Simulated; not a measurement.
# ReAu: a trial structure relaxed, part 3 of 4

Where does ReAu go from the start given, NaTl (B32) type (Fd-3m, No. 227)?

DFT PBE, scalar-relativistic, plane waves, PAW. Earlier steps stand in the parts before.

## 6. Changing settings: mp_grid.grid [4, 4, 4], occupations.width 0.005, mixing.algorithm anderson, mixing.beta 0.9

File input.yaml:

```yaml
crystal:
  lattice:
    - [0.0, 3.2037363119, 3.2037363119]
    - [3.2037363119, 0.0, 3.2037363119]
    - [3.2037363119, 3.2037363119, 0.0]
  atoms:
    - { symbol: Re, position: [0.5, 0.5, 0.5] }
    - { symbol: Re, position: [0.75, 0.75, 0.75] }
    - { symbol: Au, position: [0.0, 0.0, 0.0] }
    - { symbol: Au, position: [0.25, 0.25, 0.25] }
basis:
  ecutwfc: 420
kpoints:
  mp_grid: { grid: [4, 4, 4] }
hamiltonian:
  xc: pbe
scf:
  occupations: { method: gaussian, width: 0.005 }
  mixing: { algorithm: anderson, beta: 0.9 }
output:
  forces: true
  eigenvalues: true
  stress: true
```

Run with:

```console
$ dft run input.yaml --threads 1 --pin off --max-ram 2560MiB --backend cpu --events-out ev --progress --plain --runs-dir out
```

What it wrote:

```text
Warning: RAYON_NUM_THREADS=1 ignored (pool sized by the plan → 1); use --threads N
Engine: dft, x86_64-unknown-linux-gnu
Pseudopotentials: kind: paw
Pseudopotential: Re, paw, valence charge 15, recommended cutoff 420 eV (normal), Re.paw
Pseudopotential: Au, paw, valence charge 19, recommended cutoff 420 eV (normal), Au.paw
Functional definition: PBE
  parameter kappa = 0.804
  parameter beta = 0.06672455060314922
  exchange = pbe_x(kappa = kappa, mu = beta*pi^2/3)
  correlation = pbe_c(beta = beta)
Crystal: 4 atoms, lattice volume = 65.766 Å³
Basis set: ecut = 420 eV, 1243 PW (Γ), exchange–correlation on 64×64×64 points (8 copies of the dense FFT grid, shifted against one another)
Bands: 41, of which v1, the nominal top of the filled ones, is band 34 counted from 1 (33 counted from 0)
Symmetry: 48 space group operations
Space group: Fd-3m (ITA 227), of the structure as read, at distance tolerance 4.0e-5 Å
k-points: 8 of 64
Non-local potential: Re, projectors of the file, l = 0: 3, l = 1: 2, l = 2: 2, l = 3: 1
Non-local potential: Au, projectors of the file, l = 0: 3, l = 1: 2, l = 2: 2, l = 3: 1
PAW form: soft (Blöchl's): semilocal exchange-correlation on the pseudo side does not see the compensation charge
PAW one-centre angular grid: Re, 590 points (default); XC on 64 Gauss nodes
PAW one-centre angular grid: Au, 590 points (default); XC on 64 Gauss nodes
Initial density: superposition of atomic densities (neutral atoms: chi_scale 0, normalization atom), corrected by the library's trained network
Initial wavefunctions: pseudopotential atomic-orbital guess
Functional: x = pbe(κ = 0.804, μ = 0.2195149727645171), c = pbe(β = 0.06672455060314922)
SCF iter   1: F=—  HF=-48031.692923 eV  |F-HF|=—  |Δ(HF+E_count)|=         —  Δρ=7.41e-3  dr2=6.29e-2  ethr=1.77e-3  ⟨swp⟩=5.4  Hψ=1018  notcnv=0
preconditioner: auto → none  [insulator: Δε(μ)=0.018 eV  Ē_g=6.882 eV  σ=0.005 eV  W_gap=0.83  n_scr=14 (ndim 8)  ℏωp=27.5 eV  f_vac=0.000  D(μ)=26.57/eV (n_scr^D=724)  ε∞_Penn≈16.9]
SCF iter   2: F=—  HF=-48031.825522 eV  |F-HF|=—  |Δ(HF+E_count)|=   1.33e-1  Δρ=2.55e-2  dr2=9.02e-1  ethr=9.25e-5  ⟨swp⟩=3.0  Hψ=661  notcnv=0  defer=17  κ⁻¹=1.0e0(r=1)
SCF iter   3: F=—  HF=-48031.685452 eV  |F-HF|=—  |Δ(HF+E_count)|=   1.40e-1  Δρ=2.70e-3  dr2=5.20e-3  ethr=9.25e-5  ⟨swp⟩=3.1  Hψ=678  notcnv=0  defer=17  κ⁻¹=1.6e-2(r=2)
SCF iter   4: F=—  HF=-48031.684226 eV  |F-HF|=—  |Δ(HF+E_count)|=   1.23e-3  Δρ=7.69e-4  dr2=3.98e-4  ethr=7.64e-6  ⟨swp⟩=2.2  Hψ=561  notcnv=0  defer=11  κ⁻¹=9.7e-4(r=3)
automatic band count: iteration 4 solves 40 bands in place of 41: the levels show a gap, and the empty bands left out lie too high to hold charge; the band table lists the bands solved (type scf.n_extra_bands for more)
SCF iter   5: F=—  HF=-48031.684159 eV  |F-HF|=—  |Δ(HF+E_count)|=   6.70e-5  Δρ=1.38e-4  dr2=1.49e-5  ethr=5.85e-7  ⟨swp⟩=2.0  Hψ=446  notcnv=0  defer=11  κ⁻¹=2.7e-5(r=4)
SCF iter   6: F=—  HF=-48031.684178 eV  |F-HF|=—  |Δ(HF+E_count)|=   1.94e-5  Δρ=9.35e-6  dr2=3.32e-8  ethr=1.47e-10  ⟨swp⟩=6.6  Hψ=1484  notcnv=0  κ⁻¹=1.9e-7(r=5)
SCF iter   7: F=-48031.684178 eV  HF=-48031.684178 eV  |F-HF|=3.78e-10  |Δ(HF+E_count)|=   7.34e-9  Δρ=1.27e-6  dr2=6.13e-10  ethr=4.89e-11  ⟨swp⟩=2.0  Hψ=1032  notcnv=0
SCF 1 converged in 7 iterations: F = -48031.684178 eV  dr2 = 6.13e-10
SCF converged after 7 iterations
Stability not checked: this state was not tested for a lower state beside it, because the mixer in use, unlike msr1, does not test its closes by its own steps (another_mixer; see scf.mixing.algorithm and scf.lower_state_search)
Free energy (F): -48031.684178 eV
Harris-Foulkes:  -48031.684178 eV  (|F-HF|=3.78e-10)
Internal energy: -48031.683653 eV  (E = F + TS)
E sigma→0 (E₀):  -48031.683916 eV
Entropy (-TS):   -0.000525 eV (-0.131 meV/atom)
Fermi energy:    21.856699 eV
--- Per-component energies (eV) ---
  E_band       = -608.939633
  E_kinetic    = 2281.716550
  E_local      = -5129.099357  (includes V_loc(G=0)·N_el)
  E_nonlocal   = 247.208105
  E_hartree    = 2076.503433
  E_xc         = -1260.587318
  E_vxc        = -1154.527480  (∫ρ·V_xc dr)
  E_paw        = -36730.216158  (= ΣΔE_a)
  E_vpaw       = -1007.247545  (= ΣTr[D̂ρ^β])
  E_aug_tail   = 0.002759  (compensation charges beyond the density's cutoff)
  E_ewald      = -9517.211666
  E_smearing   = -0.000525  (= −TS)
  E_closure    = 0.000000  (closes the sum)
  Σ components = -48031.684178   (vs F -48031.684178, Δ=0.00e0)
--- Forces (eV/Å), atoms counted from 1 ---
  atom   1  Re     0.00000000     0.00000000     0.00000000
  atom   2  Re     0.00000000    -0.00000000    -0.00000000
  atom   3  Au     0.00000000    -0.00000000    -0.00000000
  atom   4  Au    -0.00000000     0.00000000     0.00000000
  max |Σ_I F_I| component: 1.39e-16 eV/Å
--- Stress (GPa, compression-positive) ---
        0.312896       0.000000       0.000000
        0.000000       0.312896       0.000000
        0.000000       0.000000       0.312896
  P = ⅓ Tr σ = 0.3129 GPa (3.129 kbar)
--- Band table (eV; the first three rows and the last of 8) ---
  k-point 0: bands = ["-84.2428", "-84.2282", "-58.5236", "-58.4557", "-35.7337", "-35.7337", "-35.7337", "-35.6352", "-35.6352", "-35.6352", "-20.4965", "-20.4965", "-20.4965", "-20.1953", "-20.1953", "-20.1953", "11.6138", "14.8013", "14.8013", "16.0454", "16.0454", "16.0454", "16.5564", "16.5564", "16.5564", "18.4951", "18.4951", "18.9491", "18.9491", "18.9491", "21.2261", "21.2261", "22.4638", "22.4638", "22.4638", "23.1975", "23.1975", "25.4472", "25.9392", "28.3010"]
  k-point 1: bands = ["-84.2413", "-84.2297", "-58.5165", "-58.4629", "-35.7381", "-35.7381", "-35.7300", "-35.6390", "-35.6309", "-35.6309", "-20.5120", "-20.5120", "-20.4900", "-20.2044", "-20.1795", "-20.1795", "12.5210", "15.2557", "15.2557", "15.4873", "15.8782", "15.8782", "16.5042", "16.7347", "16.7347", "18.1218", "18.1218", "18.9726", "18.9726", "19.0621", "19.9412", "21.0064", "21.0064", "22.0200", "22.0200", "23.1324", "23.1324", "25.8827", "26.1524", "28.5129"]
  k-point 2: bands = ["-84.2392", "-84.2319", "-58.5067", "-58.4728", "-35.7422", "-35.7422", "-35.7256", "-35.6434", "-35.6270", "-35.6270", "-20.5259", "-20.5259", "-20.4845", "-20.2118", "-20.1650", "-20.1650", "14.3788", "15.0380", "15.6821", "15.8067", "15.8067", "15.9067", "15.9067", "17.0046", "17.0046", "17.2560", "17.2680", "17.2680", "19.3639", "19.3639", "20.1357", "20.1357", "20.6341", "22.2622", "22.2622", "22.8027", "22.8027", "23.3194", "26.1577", "28.7543"]
  k-point 7: bands = ["-84.2355", "-84.2355", "-58.4898", "-58.4898", "-35.7503", "-35.7503", "-35.6850", "-35.6850", "-35.6185", "-35.6185", "-20.5564", "-20.5564", "-20.3468", "-20.3468", "-20.1356", "-20.1356", "14.8486", "14.8486", "14.9139", "14.9139", "16.1445", "16.1445", "16.8334", "16.8334", "17.4927", "17.4927", "18.3029", "18.3029", "18.7882", "18.7882", "20.3522", "20.3522", "21.0781", "21.0781", "22.6847", "22.6847", "22.8798", "22.8798", "23.3369", "23.3369"]
```

It took 1.4 s on 1 thread of Intel Xeon Platinum 8488C (Sapphire Rapids), shared host; peak memory 0.34 GiB.

```csv
run,ending,energy change,pressure (GPa),gap (eV),force (eV/Å),cycles,time
step 5,converged,0,0.0,0.00,0.00,-,32 s
variant,converged,+20.4 meV/atom (σ→0),0.3,0.00,0.00,7,1.4 s
```

More than one kind of setting changed, and this run alone doesn't tell their shares apart. These settings are too coarse to quote as the system's properties.

## 7. Reference for the rattle test

File input.yaml:

```yaml
crystal:
  lattice:
    - [0.0, -3.2037363119, -3.2037363119]
    - [-3.2037363119, 0.0, -3.2037363119]
    - [3.2037363119, 3.2037363119, -6.4074726237]
  atoms:
    - { symbol: Re, position: [0.25, 0.25, 0.25] }
    - { symbol: Re, position: [0.75, 0.75, 0.75] }
    - { symbol: Re, position: [0.875, 0.875, 0.375] }
    - { symbol: Re, position: [0.375, 0.375, 0.875] }
    - { symbol: Au, position: [0.5, 0.5, 0.5] }
    - { symbol: Au, position: [1.0, 0.0, 0.0] }
    - { symbol: Au, position: [0.625, 0.625, 0.125] }
    - { symbol: Au, position: [0.125, 0.125, 0.625] }
basis:
  ecutwfc: 420
kpoints:
  mp_grid: { grid: [6, 6, 6] }
hamiltonian:
  xc: pbe
scf:
  occupations: { method: gaussian, width: 0.1 }
output:
  forces: true
  stress: true
  eigenvalues: true
```

Run with:

```console
$ dft run input.yaml --threads 1 --pin off --max-ram 2560MiB --backend cpu --events-out ev --progress --plain --runs-dir out
```

What it wrote, cut to the lines that bear on the results:

```text
[...]
SCF converged after 6 iterations
Free energy (F): -96063.574012 eV
[...]
E sigma→0 (E₀):  -96063.552978 eV
Entropy (-TS):   -0.042068 eV (-5.259 meV/atom)
Fermi energy:    21.886908 eV
[...]
--- Forces (eV/Å), atoms counted from 1 ---
  atom   1  Re    -0.03395418    -0.03395418     0.03395418
  atom   2  Re    -0.03395418    -0.03395418     0.03395418
  atom   3  Re     0.03395418     0.03395418    -0.03395418
[...]
  atom   5  Au     0.00665292     0.00665292    -0.00665292
  atom   6  Au     0.00665292     0.00665292    -0.00665292
  atom   7  Au    -0.00665292    -0.00665292     0.00665292
  atom   8  Au    -0.00665292    -0.00665292     0.00665292
[...]
--- Stress (GPa, compression-positive) ---
       -0.056878      -0.121524       0.121524
       -0.121524      -0.056878       0.121524
        0.121524       0.121524      -0.056878
  P = ⅓ Tr σ = -0.0569 GPa (-0.569 kbar)
--- Band table (eV; the first three rows and the last of 32) ---
[...]
```

Run time: 12 s. Hardware: 1 thread of Intel Xeon Platinum 8488C (Sapphire Rapids), shared host; peak memory 0.59 GiB.

The cell is 2 times the relaxed one, so that distortions of longer period can show.

(Continued in part 4 of 4.)
